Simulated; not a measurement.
# Hg3Se2S: relaxing cell and atoms, part 2 of 3

Aim: for Hg3Se2S, 3 runs in a chain (relaxing cell and atoms).

DFT PBEsol, scalar-relativistic, plane waves, PAW. The steps go on from the part before.

## (3) Relaxing cell and atoms: 1 GPa

It takes the final geometry of step 2.

input.yaml

```yaml
crystal:
  lattice:
    - [3.0206229901, 3.0206229901, 0.0]
    - [-9.0721080123, 9.0721080123, 0.0]
    - [0.0, 0.0, 6.0489268671]
  atoms:
    - { symbol: Hg, position: [0.0, 0.0, 0.0135666968] }
    - { symbol: Hg, position: [0.5, 0.1608956594, 0.4928499346] }
    - { symbol: Hg, position: [0.0, 0.3391043406, -0.0071500654] }
    - { symbol: Hg, position: [0.5, 0.5, 0.5135666968] }
    - { symbol: Hg, position: [0.0, 0.6608956594, -0.0071500654] }
    - { symbol: Hg, position: [0.5, 0.8391043406, 0.4928499346] }
    - { symbol: S, position: [0.5, 0.0, 0.2475464906] }
    - { symbol: Se, position: [0.0, 0.1659086742, 0.7515934718] }
    - { symbol: Se, position: [0.5, 0.3340913258, 0.2515934718] }
    - { symbol: S, position: [0.0, 0.5, 0.7475464906] }
    - { symbol: Se, position: [0.5, 0.6659086742, 0.2515934718] }
    - { symbol: Se, position: [0.0, 0.8340913258, 0.7515934718] }
scf:
  occupations: { method: gaussian, width: 0.03 }
output:
  forces: true
  stress: true
  eigenvalues: true
  write_density: true
  write_potential: true
  elf: true
  volumetric_format: npy
kpoints:
  mp_grid: { grid: [8, 4, 6] }
hamiltonian:
  xc: pbesol
relax:
  f_tol: 0.005
  max_steps: 60
  cell: { stress_tol: 0.03, p_target: 1.0 }
```

Launch:

```
$ dft run input.yaml --threads 8 --pin off --max-ram 16384MiB --backend cpu --events-out ev --progress --plain --runs-dir out
```

The program printed:

```text
Warning: RAYON_NUM_THREADS=8 ignored (pool sized by the plan → 8); use --threads N
[... 8 set-up lines as earlier in the session ...]
Crystal: 12 atoms, lattice volume = 331.523 Å³
Basis set: ecut = 420 eV, 6469 PW (Γ), exchange–correlation on 60×180×90 points (8 copies of the dense FFT grid, shifted against one another)
Bands: 118, of which v1, the nominal top of the filled ones, is band 98 counted from 1 (97 counted from 0)
[... 2 set-up lines as earlier in the session ...]
k-points: 60 of 192 (time reversal used)
[... 13 set-up lines as earlier in the session ...]
SCF iter   1: F=—  HF=-105477.063280 eV  |F-HF|=—  |Δ(HF+E_count)|=         —  Δρ=3.95e-3  dr2=8.81e-2  ethr=1.77e-3  ⟨swp⟩=5.9  Hψ=24684  notcnv=0  defer=56
preconditioner: auto → LDOS  [metal: Δε(μ)=0.023 eV  Ē_g=10.653 eV  σ=0.030 eV  W_gap=0.38  n_scr=84 (ndim 8)  ℏωp=21.2 eV  f_vac=0.177  D(μ)=0.58/eV (n_scr^D=2)  β→1.0]
SCF iter   2: F=—  HF=-105477.075599 eV  |F-HF|=—  |Δ(HF+E_count)|=   1.23e-2  Δρ=3.97e-3  dr2=9.08e-2  ethr=4.50e-5  ⟨swp⟩=3.0  Hψ=13377  notcnv=0  defer=800
SCF iter   3: F=—  HF=-105477.044123 eV  |F-HF|=—  |Δ(HF+E_count)|=   3.15e-2  Δρ=4.50e-4  dr2=1.65e-3  ethr=4.50e-5  ⟨swp⟩=2.1  Hψ=10057  notcnv=0  defer=800
SCF iter   4: F=—  HF=-105477.043762 eV  |F-HF|=—  |Δ(HF+E_count)|=   3.60e-4  Δρ=1.89e-4  dr2=3.53e-4  ethr=8.41e-7  ⟨swp⟩=2.1  Hψ=10349  notcnv=0  defer=800
SCF iter   5: F=—  HF=-105477.043676 eV  |F-HF|=—  |Δ(HF+E_count)|=   8.67e-5  Δρ=3.24e-5  dr2=6.29e-6  ethr=1.80e-7  ⟨swp⟩=2.0  Hψ=9194  notcnv=0  defer=800
SCF iter   6: F=—  HF=-105477.043602 eV  |F-HF|=—  |Δ(HF+E_count)|=   7.35e-5  Δρ=1.11e-5  dr2=8.02e-7  ethr=3.21e-9  ⟨swp⟩=2.0  Hψ=9768  notcnv=0  defer=800
SCF iter   7: F=-105477.043602 eV  HF=-105477.043602 eV  |F-HF|=1.75e-8  |Δ(HF+E_count)|=   1.08e-7  Δρ=2.73e-6  dr2=1.95e-8  ethr=5.10e-11  ⟨swp⟩=11.5  Hψ=53405  notcnv=0
SCF 1 converged in 7 iterations: F = -105477.043602 eV  dr2 = 1.95e-8
relax step   1: F+E_penalty+E_count = -105477.04360226 eV  Δ(F+E_penalty+E_count) = +0.000e0 eV  max|allowed force component| = 2.039e-3 eV/Å  Δτ_max = 0.0000 Å  P = -0.009 GPa  Ω = 331.523 Å³  (7 SCF iters, dr2 threshold 1.00e-7 eV, accepted)
Crystal: 12 atoms, lattice volume = 322.503 Å³
Basis set: ecut = 420 eV, 6325 PW (Γ), exchange–correlation on 60×180×90 points (8 copies of the dense FFT grid, shifted against one another)
Initial density: handed on by an earlier stage of this run
Initial wavefunctions: those handed on with the density
iter 1 solved again at ethr=1.80e-6 eV; its pass at ethr=3.10e-3 eV (dr2=3.52e-3 eV) is discarded
SCF iter   1: F=—  HF=-105477.001714 eV  |F-HF|=—  |Δ(HF+E_count)|=         —  Δρ=9.60e-4  dr2=3.91e-3  ethr=1.80e-6  ⟨swp⟩=2.9  Hψ=32304  notcnv=0  defer=2
preconditioner: auto → LDOS  [metal: Δε(μ)=0.024 eV  Ē_g=10.792 eV  σ=0.030 eV  W_gap=0.40  n_scr=84 (ndim 8)  ℏωp=21.5 eV  f_vac=0.161  D(μ)=0.54/eV (n_scr^D=2)  β→1.0]
SCF iter   2: F=—  HF=-105477.002388 eV  |F-HF|=—  |Δ(HF+E_count)|=   6.74e-4  Δρ=9.50e-4  dr2=6.47e-3  ethr=1.80e-6  ⟨swp⟩=2.4  Hψ=13474  notcnv=0  defer=1
SCF iter   3: F=—  HF=-105477.000761 eV  |F-HF|=—  |Δ(HF+E_count)|=   1.63e-3  Δρ=9.19e-5  dr2=3.27e-5  ethr=1.80e-6  ⟨swp⟩=2.0  Hψ=10112  notcnv=0
SCF iter   4: F=—  HF=-105477.000762 eV  |F-HF|=—  |Δ(HF+E_count)|=   5.37e-7  Δρ=5.81e-5  dr2=3.34e-5  ethr=1.67e-8  ⟨swp⟩=2.0  Hψ=12001  notcnv=0
SCF iter   5: F=-105477.000753 eV  HF=-105477.000753 eV  |F-HF|=1.92e-8  |Δ(HF+E_count)|=   9.22e-6  Δρ=8.07e-6  dr2=2.09e-7  ethr=6.12e-10  ⟨swp⟩=9.3  Hψ=54471  notcnv=0
SCF 2 converged in 5 iterations: F = -105477.000753 eV  dr2 = 2.09e-7
relax step   2: F+E_penalty+E_count = -105477.00075260 eV  Δ(F+E_penalty+E_count) = +4.285e-2 eV  max|allowed force component| = 5.066e-2 eV/Å  Δτ_max = 0.0078 Å  P = +1.597 GPa  Ω = 322.503 Å³  energy of the carried Pulay correction = +1.454e-3 eV  (5 SCF iters, dr2 threshold 1.20e-6 eV, accepted)
Crystal: 12 atoms, lattice volume = 325.797 Å³
Basis set: ecut = 420 eV, 6385 PW (Γ), exchange–correlation on 60×180×90 points (8 copies of the dense FFT grid, shifted against one another)
iter 1 solved again at ethr=5.99e-7 eV; its pass at ethr=3.10e-3 eV (dr2=1.17e-3 eV) is discarded
SCF iter   1: F=—  HF=-105477.027853 eV  |F-HF|=—  |Δ(HF+E_count)|=         —  Δρ=5.40e-4  dr2=1.11e-3  ethr=5.99e-7  ⟨swp⟩=2.1  Hψ=29093  notcnv=0
preconditioner: auto → LDOS  [metal: Δε(μ)=0.024 eV  Ē_g=10.751 eV  σ=0.030 eV  W_gap=0.39  n_scr=84 (ndim 8)  ℏωp=21.4 eV  f_vac=0.165  D(μ)=0.56/eV (n_scr^D=2)  β→1.0]
SCF iter   2: F=—  HF=-105477.028039 eV  |F-HF|=—  |Δ(HF+E_count)|=   1.87e-4  Δρ=4.73e-4  dr2=1.87e-3  ethr=5.68e-7  ⟨swp⟩=2.0  Hψ=10323  notcnv=0
SCF iter   3: F=—  HF=-105477.027580 eV  |F-HF|=—  |Δ(HF+E_count)|=   4.59e-4  Δρ=6.08e-5  dr2=9.92e-6  ethr=5.68e-7  ⟨swp⟩=2.0  Hψ=9988  notcnv=0
SCF iter   4: F=—  HF=-105477.027591 eV  |F-HF|=—  |Δ(HF+E_count)|=   1.08e-5  Δρ=3.13e-5  dr2=8.63e-6  ethr=5.06e-9  ⟨swp⟩=2.0  Hψ=12001  notcnv=0
SCF iter   5: F=-105477.027589 eV  HF=-105477.027589 eV  |F-HF|=2.35e-8  |Δ(HF+E_count)|=   2.34e-6  Δρ=5.10e-6  dr2=7.54e-8  ethr=4.71e-10  ⟨swp⟩=8.1  Hψ=50606  notcnv=0
SCF 3 converged in 5 iterations: F = -105477.027589 eV  dr2 = 7.54e-8
relax step   3: F+E_penalty+E_count = -105477.02758860 eV  Δ(F+E_penalty+E_count) = -2.684e-2 eV  max|allowed force component| = 9.189e-3 eV/Å  Δτ_max = 0.0074 Å  P = +0.975 GPa  Ω = 325.797 Å³  energy of the carried Pulay correction = +9.182e-4 eV  (5 SCF iters, dr2 threshold 9.23e-7 eV, accepted)
Crystal: 12 atoms, lattice volume = 325.649 Å³
Basis set: ecut = 420 eV, 6373 PW (Γ), exchange–correlation on 60×180×90 points (8 copies of the dense FFT grid, shifted against one another)
iter 1 solved again at ethr=1.09e-8 eV; its pass at ethr=3.10e-3 eV (dr2=2.15e-5 eV) is discarded
SCF iter   1: F=—  HF=-105477.026798 eV  |F-HF|=—  |Δ(HF+E_count)|=         —  Δρ=1.17e-4  dr2=2.20e-5  ethr=1.09e-8  ⟨swp⟩=2.6  Hψ=27370  notcnv=0
preconditioner: auto → LDOS  [metal: Δε(μ)=0.024 eV  Ē_g=10.751 eV  σ=0.030 eV  W_gap=0.39  n_scr=84 (ndim 8)  ℏωp=21.4 eV  f_vac=0.164  D(μ)=0.55/eV (n_scr^D=2)  β→1.0]
SCF iter   2: F=—  HF=-105477.026855 eV  |F-HF|=—  |Δ(HF+E_count)|=   5.74e-5  Δρ=5.78e-5  dr2=2.67e-5  ethr=1.09e-8  ⟨swp⟩=2.0  Hψ=11521  notcnv=0
SCF iter   3: F=—  HF=-105477.026852 eV  |F-HF|=—  |Δ(HF+E_count)|=   3.10e-6  Δρ=2.01e-5  dr2=4.64e-6  ethr=1.09e-8  ⟨swp⟩=2.0  Hψ=10284  notcnv=0
SCF iter   4: F=—  HF=-105477.026731 eV  |F-HF|=—  |Δ(HF+E_count)|=   1.21e-4  Δρ=5.11e-6  dr2=1.91e-7  ethr=2.37e-9  ⟨swp⟩=2.0  Hψ=9961  notcnv=0
SCF iter   5: F=-105477.026731 eV  HF=-105477.026731 eV  |F-HF|=1.57e-9  |Δ(HF+E_count)|=   4.96e-8  Δρ=7.76e-7  dr2=2.26e-9  ethr=2.69e-12  ⟨swp⟩=6.1  Hψ=41623  notcnv=0
SCF 4 converged in 5 iterations: F = -105477.026731 eV  dr2 = 2.26e-9
relax step   4: F+E_penalty+E_count = -105477.02673064 eV  Δ(F+E_penalty+E_count) = +8.580e-4 eV  max|allowed force component| = 1.560e-3 eV/Å  Δτ_max = 0.0018 Å  P = +1.000 GPa  Ω = 325.649 Å³  energy of the carried Pulay correction = +9.422e-4 eV  (5 SCF iters, dr2 threshold 5.28e-9 eV, accepted)
Initial wavefunctions: pseudopotential atomic-orbital guess (no wavefunctions were taken with the density)
iter 1 solved again at ethr=9.80e-8 eV; its pass at ethr=3.10e-3 eV (dr2=1.92e-4 eV) is discarded
SCF iter   1: F=—  HF=-105477.025846 eV  |F-HF|=—  |Δ(HF+E_count)|=         —  Δρ=3.04e-5  dr2=5.27e-7  ethr=9.80e-8  ⟨swp⟩=3.1  Hψ=43753  notcnv=0
preconditioner: auto → LDOS  [metal: Δε(μ)=0.024 eV  Ē_g=10.751 eV  σ=0.030 eV  W_gap=0.39  n_scr=84 (ndim 8)  ℏωp=21.4 eV  f_vac=0.165  D(μ)=0.55/eV (n_scr^D=2)  β→1.0]
SCF iter   2: F=—  HF=-105477.025769 eV  |F-HF|=—  |Δ(HF+E_count)|=   7.72e-5  Δρ=9.61e-6  dr2=2.11e-7  ethr=2.69e-10  ⟨swp⟩=2.0  Hψ=12961  notcnv=0
SCF iter   3: F=—  HF=-105477.025769 eV  |F-HF|=—  |Δ(HF+E_count)|=   9.85e-8  Δρ=3.33e-6  dr2=3.56e-8  ethr=1.08e-10  ⟨swp⟩=2.0  Hψ=12961  notcnv=0
SCF iter   4: F=—  HF=-105477.025769 eV  |F-HF|=—  |Δ(HF+E_count)|=   1.26e-8  Δρ=5.99e-7  dr2=1.02e-9  ethr=1.81e-11  ⟨swp⟩=3.0  Hψ=12619  notcnv=0
SCF iter   5: F=—  HF=-105477.025769 eV  |F-HF|=—  |Δ(HF+E_count)|=  3.35e-10  Δρ=1.58e-7  dr2=1.52e-10  ethr=1.00e-12  ⟨swp⟩=2.0  Hψ=11521  notcnv=0
SCF iter   6: F=-105477.025769 eV  HF=-105477.025769 eV  |F-HF|=1.46e-11  |Δ(HF+E_count)|=  1.46e-11  Δρ=3.49e-8  dr2=5.70e-12  ethr=1.00e-12  ⟨swp⟩=6.0  Hψ=29365  notcnv=0
SCF 5 converged in 6 iterations: F = -105477.025769 eV  dr2 = 5.70e-12
relax step   5: F+E_penalty+E_count = -105477.02576910 eV  Δ(F+E_penalty+E_count) = +9.615e-4 eV  max|allowed force component| = 1.571e-3 eV/Å  Δτ_max = 0.0000 Å  P = +1.002 GPa  Ω = 325.649 Å³  stress off target by 5.20e-3 GPa  SCF on the basis re-selected at this cell (its energy is not comparable with the rows above)  (6 SCF iters)
basis re-selected at this cell: Δ(F+E_penalty+E_count) = +9.615e-4 eV, ΔP = +0.001 GPa vs the last step (what re-selecting the basis moved, of the pressure what is left beyond the Pulay correction that the steps carried, after the strain that the cell walked since its last selection, with what the two solves' SCF thresholds leave and, on support functions, any second-order correction that the steps lacked; it is no measure of the basis error at this ecutwfc). This SCF's stress stands 5.20e-3 GPa from its target on what of the cell is left free (relax.cell.stress_tol is 3.00e-2 GPa) and its largest allowed force component is 1.57e-3 eV/Å (relax.f_tol is 5.00e-3 eV/Å): within both
SCF converged after 6 iterations
Free energy (F): -105477.025769 eV
Harris-Foulkes:  -105477.025769 eV  (|F-HF|=1.46e-11)
Internal energy: -105477.025521 eV  (E = F + TS)
E sigma→0 (E₀):  -105477.025645 eV
Entropy (-TS):   -0.000248 eV (-0.021 meV/atom)
Fermi energy:    8.556670 eV
--- Per-component energies (eV) ---
  E_band       = -4504.449800
  E_kinetic    = 4305.068589
  E_local      = -30341.650678  (includes V_loc(G=0)·N_el)
  E_nonlocal   = -1851.592248
  E_hartree    = 13655.401226
  E_xc         = -1914.892601
  E_vxc        = -2131.677448  (∫ρ·V_xc dr)
  E_paw        = -67442.469837  (= ΣΔE_a)
  E_vpaw       = -1795.403406  (= ΣTr[D̂ρ^β])
  E_aug_tail   = 0.003084  (compensation charges beyond the density's cutoff)
  E_ewald      = -21893.022665
  E_core_change = 6.129608  (= ΣΔE_core)
  E_smearing   = -0.000248  (= −TS)
  E_closure    = 0.000000  (closes the sum)
  Σ components = -105477.025769   (vs F -105477.025769, Δ=0.00e0)
--- Forces (eV/Å), atoms counted from 1 ---
  atom   1  Hg    -0.00000000     0.00000000    -0.00144641
  atom   2  Hg     0.00038381    -0.00038381     0.00157095
  atom   3  Hg    -0.00038381     0.00038381     0.00157095
  atom   4  Hg    -0.00000000     0.00000000    -0.00144641
  atom   5  Hg     0.00038381    -0.00038381     0.00157095
  atom   6  Hg    -0.00038381     0.00038381     0.00157095
  atom   7  S     -0.00000000     0.00000000     0.00062436
  atom   8  Se     0.00068158    -0.00068158    -0.00116006
  atom   9  Se    -0.00068158     0.00068158    -0.00116006
  atom  10  S     -0.00000000     0.00000000     0.00062436
  atom  11  Se     0.00068158    -0.00068158    -0.00116006
  atom  12  Se    -0.00068158     0.00068158    -0.00116006
  max |Σ_I F_I| component: 5.25e-7 eV/Å
--- Stress (GPa, compression-positive) ---
        1.002239      -0.002963       0.000000
       -0.002963       1.002239      -0.000000
        0.000000      -0.000000       1.000182
  P = ⅓ Tr σ = 1.0016 GPa (10.016 kbar)
--- Band table (eV; the first three rows and the last of 60) ---
  k-point 0: bands = ["-105.9146", "-105.9146", "-105.8993", "-105.8993", "-105.8993", "-105.8993", "-54.3307", "-54.3307", "-54.3296", "-54.3296", "-54.3251", "-54.3251", "-54.3130", "-54.3130", "-54.3129", "-54.3129", "-54.3129", "-54.3128", "-54.3126", "-54.3126", "-54.3117", "-54.3117", "-54.3115", "-54.3115", "-38.9313", "-38.9313", "-38.9312", "-38.9312", "-38.9290", "-38.9289", "-38.9289", "-38.9289", "-38.9283", "-38.9283", "-38.9283", "-38.9283", "-38.9252", "-38.9252", "-38.9251", "-38.9251", "-38.9234", "-38.9234", "-38.9233", "-38.9233", "-4.8713", "-4.5870", "-4.5802", "-4.2408", "-4.2353", "-4.1942", "1.3736", "1.3749", "1.3843", "1.4296", "1.4406", "1.4998", "1.5850", "1.5952", "1.6036", "1.6318", "1.6437", "1.6572", "1.7820", "1.8098", "1.9484", "1.9554", "2.0903", "2.1259", "2.1561", "2.1727", "2.1909", "2.1957", "2.2278", "2.2321", "2.2321", "2.2456", "2.3272", "2.5798", "2.5977", "2.6275", "3.3788", "3.4691", "3.5008", "5.2579", "5.3998", "5.5789", "5.5969", "6.1839", "6.2236", "6.7245", "7.0798", "7.1213", "7.1900", "7.6614", "8.0119", "8.2371", "8.5216", "8.5249", "8.5597", "10.2782", "10.2785", "11.3776", "11.3962", "11.5523", "11.6368", "13.3393", "13.5035", "13.5868", "13.6608", "14.1272", "14.1300", "14.1315", "14.6533", "14.6677", "14.7685", "14.7796", "15.7650", "15.9611"]
  k-point 1: bands = ["-105.9146", "-105.9146", "-105.8993", "-105.8993", "-105.8993", "-105.8993", "-54.3307", "-54.3307", "-54.3296", "-54.3296", "-54.3251", "-54.3251", "-54.3130", "-54.3130", "-54.3129", "-54.3129", "-54.3129", "-54.3128", "-54.3126", "-54.3126", "-54.3117", "-54.3116", "-54.3115", "-54.3115", "-38.9313", "-38.9313", "-38.9312", "-38.9312", "-38.9290", "-38.9289", "-38.9289", "-38.9289", "-38.9283", "-38.9283", "-38.9283", "-38.9283", "-38.9252", "-38.9252", "-38.9251", "-38.9251", "-38.9234", "-38.9234", "-38.9233", "-38.9233", "-4.8285", "-4.5633", "-4.5571", "-4.2631", "-4.2586", "-4.2420", "1.3696", "1.4004", "1.4114", "1.4367", "1.4386", "1.5213", "1.5907", "1.6030", "1.6183", "1.6266", "1.6475", "1.6820", "1.7457", "1.7753", "1.9025", "1.9091", "2.0803", "2.1117", "2.1758", "2.1838", "2.1871", "2.2031", "2.2242", "2.2407", "2.2424", "2.2461", "2.3188", "2.3864", "2.6109", "2.6440", "3.2757", "3.3646", "3.8823", "4.9361", "5.0617", "5.9031", "5.9207", "6.3191", "6.3524", "6.7949", "7.0983", "7.1885", "7.4019", "7.5057", "7.9256", "8.1551", "8.3351", "8.3728", "9.1259", "10.0041", "10.0307", "11.2038", "11.3934", "11.4442", "11.5965", "13.4491", "13.6148", "13.6612", "13.8499", "13.9160", "14.3511", "14.3578", "14.7428", "14.7725", "14.7790", "14.7945", "15.6090", "15.6790"]
  k-point 2: bands = ["-105.9146", "-105.9146", "-105.8993", "-105.8993", "-105.8993", "-105.8993", "-54.3307", "-54.3307", "-54.3296", "-54.3296", "-54.3251", "-54.3251", "-54.3130", "-54.3130", "-54.3130", "-54.3129", "-54.3128", "-54.3128", "-54.3126", "-54.3126", "-54.3117", "-54.3116", "-54.3116", "-54.3115", "-38.9313", "-38.9313", "-38.9312", "-38.9312", "-38.9289", "-38.9289", "-38.9289", "-38.9289", "-38.9283", "-38.9283", "-38.9283", "-38.9283", "-38.9252", "-38.9251", "-38.9251", "-38.9251", "-38.9234", "-38.9233", "-38.9233", "-38.9233", "-4.7096", "-4.4986", "-4.4942", "-4.3708", "-4.3243", "-4.3225", "1.3677", "1.4181", "1.4655", "1.4664", "1.4848", "1.5446", "1.5778", "1.5896", "1.6114", "1.6292", "1.6775", "1.7053", "1.7446", "1.7961", "1.8049", "1.8248", "2.0736", "2.0889", "2.1527", "2.1818", "2.2160", "2.2190", "2.2209", "2.2286", "2.2299", "2.2597", "2.2664", "2.2961", "2.4431", "2.4802", "3.3696", "3.4591", "4.3384", "4.4384", "4.6297", "6.2684", "6.6145", "6.6408", "6.6818", "6.7229", "6.9805", "7.3776", "7.7050", "7.7458", "7.8210", "7.8642", "7.9188", "7.9359", "9.6849", "9.7837", "10.0105", "10.6995", "10.9036", "11.2786", "11.7670", "12.8459", "13.8127", "13.8610", "14.3421", "14.4826", "14.7617", "14.8375", "14.8696", "14.9193", "14.9569", "14.9720", "15.3505", "15.3651"]
  k-point 59: bands = ["-105.9146", "-105.9146", "-105.8993", "-105.8993", "-105.8993", "-105.8993", "-54.3307", "-54.3307", "-54.3296", "-54.3296", "-54.3254", "-54.3254", "-54.3133", "-54.3133", "-54.3133", "-54.3133", "-54.3128", "-54.3128", "-54.3126", "-54.3126", "-54.3116", "-54.3116", "-54.3116", "-54.3116", "-38.9313", "-38.9313", "-38.9312", "-38.9312", "-38.9289", "-38.9289", "-38.9289", "-38.9289", "-38.9284", "-38.9284", "-38.9284", "-38.9284", "-38.9251", "-38.9251", "-38.9251", "-38.9251", "-38.9234", "-38.9234", "-38.9234", "-38.9234", "-4.3221", "-4.3221", "-4.3217", "-4.3217", "-4.1938", "-4.1938", "1.5379", "1.5379", "1.6164", "1.6164", "1.6255", "1.6255", "1.6362", "1.6362", "1.7240", "1.7240", "1.8275", "1.8275", "2.1050", "2.1050", "2.1351", "2.1351", "2.1676", "2.1676", "2.1842", "2.1842", "2.2379", "2.2379", "2.2451", "2.2451", "2.5333", "2.5333", "2.6126", "2.6126", "2.8599", "2.8599", "3.0817", "3.0817", "3.1848", "3.1848", "3.3138", "3.3138", "5.7286", "5.7286", "6.1018", "6.1018", "6.6456", "6.6456", "6.7880", "6.7880", "7.2670", "7.2670", "7.3782", "7.3782", "10.5856", "10.5856", "10.6389", "10.6389", "12.1671", "12.1671", "13.6012", "13.6012", "14.0565", "14.0565", "14.2290", "14.2290", "14.7415", "14.7415", "14.9238", "14.9238", "15.0630", "15.0630", "15.5886", "15.5886"]
--- Relaxed structure (4 steps of the walk, 4 accepted, 1 SCFs on fresh bases) ---
  F+E_penalty+E_count = -105477.02576910 eV   max|allowed force component| = 1.571e-3 eV/Å   (the final SCF, on the basis selected at the relaxed cell)
  cell:  # Å, volume = 325.6487 Å³
    - [3.0029382654885817, 3.0029382654885817, 0.0]
    - [-9.021363955611399, 9.021363955611399, 0.0]
    - [0.0, 0.0, 6.010363166801675]
  atoms:
    - { symbol: Hg, position: [-2.407412430484045e-35, 3.983646619637305e-21, 0.013641890653645974] }
    - { symbol: Hg, position: [0.5, 0.16071501871264113, 0.49280052583099504] }
    - { symbol: Hg, position: [0.0, 0.339284981287359, -0.007199474169004826] }
    - { symbol: Hg, position: [0.5, 0.5, 0.5136418906536461] }
    - { symbol: Hg, position: [0.0, 0.6607150187126412, -0.007199474169004826] }
    - { symbol: Hg, position: [0.4999999999999998, 0.839284981287359, 0.49280052583099504] }
    - { symbol: S, position: [0.5000000000000001, 0.0, 0.24713979634146374] }
    - { symbol: Se, position: [0.0, 0.16600340993689597, 0.7518086307714501] }
    - { symbol: Se, position: [0.5, 0.333996590063104, 0.25180863077145] }
    - { symbol: S, position: [0.0, 0.5, 0.7471397963414637] }
    - { symbol: Se, position: [0.5, 0.666003409936896, 0.25180863077145] }
    - { symbol: Se, position: [0.0, 0.8339965900631041, 0.7518086307714501] }
```

Run time: 6.2 min. Hardware: 8 threads of Arm Neoverse N1, shared host; peak memory 2.8 GiB.

Step by step:

```
step  E - E(step 1) (eV/cell)  largest force component (eV/Å)  pressure (GPa)  volume (Å³)
   1                   0.0000                          0.0020           -0.01       331.52
   2                   0.0428                          0.0507            1.60       322.50
   3                   0.0160                          0.0092            0.98       325.80
   4                   0.0169                          0.0016            1.00       325.65
   5                   0.0178                          0.0016            1.00       325.65
```

Step 1 is the start. Step 5 repeats the geometry before it on a plane-wave basis chosen anew for that cell, so its energy need not be comparable with the rows above.

«Before» is this run's own start.

|  | before | after | change |
| --- | --- | --- | --- |
| a (Å) | 4.272 | 4.247 | -0.6 % |
| b (Å) | 12.830 | 12.758 | -0.6 % |
| c (Å) | 6.049 | 6.010 | -0.6 % |
| volume (Å³/atom) | 27.63 | 27.14 | -1.8 % |
| shortest distance (Å) | 2.542 | 2.527 | -0.6 % |
| space group (0.01 Å) | Imm2 | Imm2 | same |

The run keeps the 8 symmetry operations of the start, so it could not have lowered the symmetry.

(Continued in part 3 of 3.)
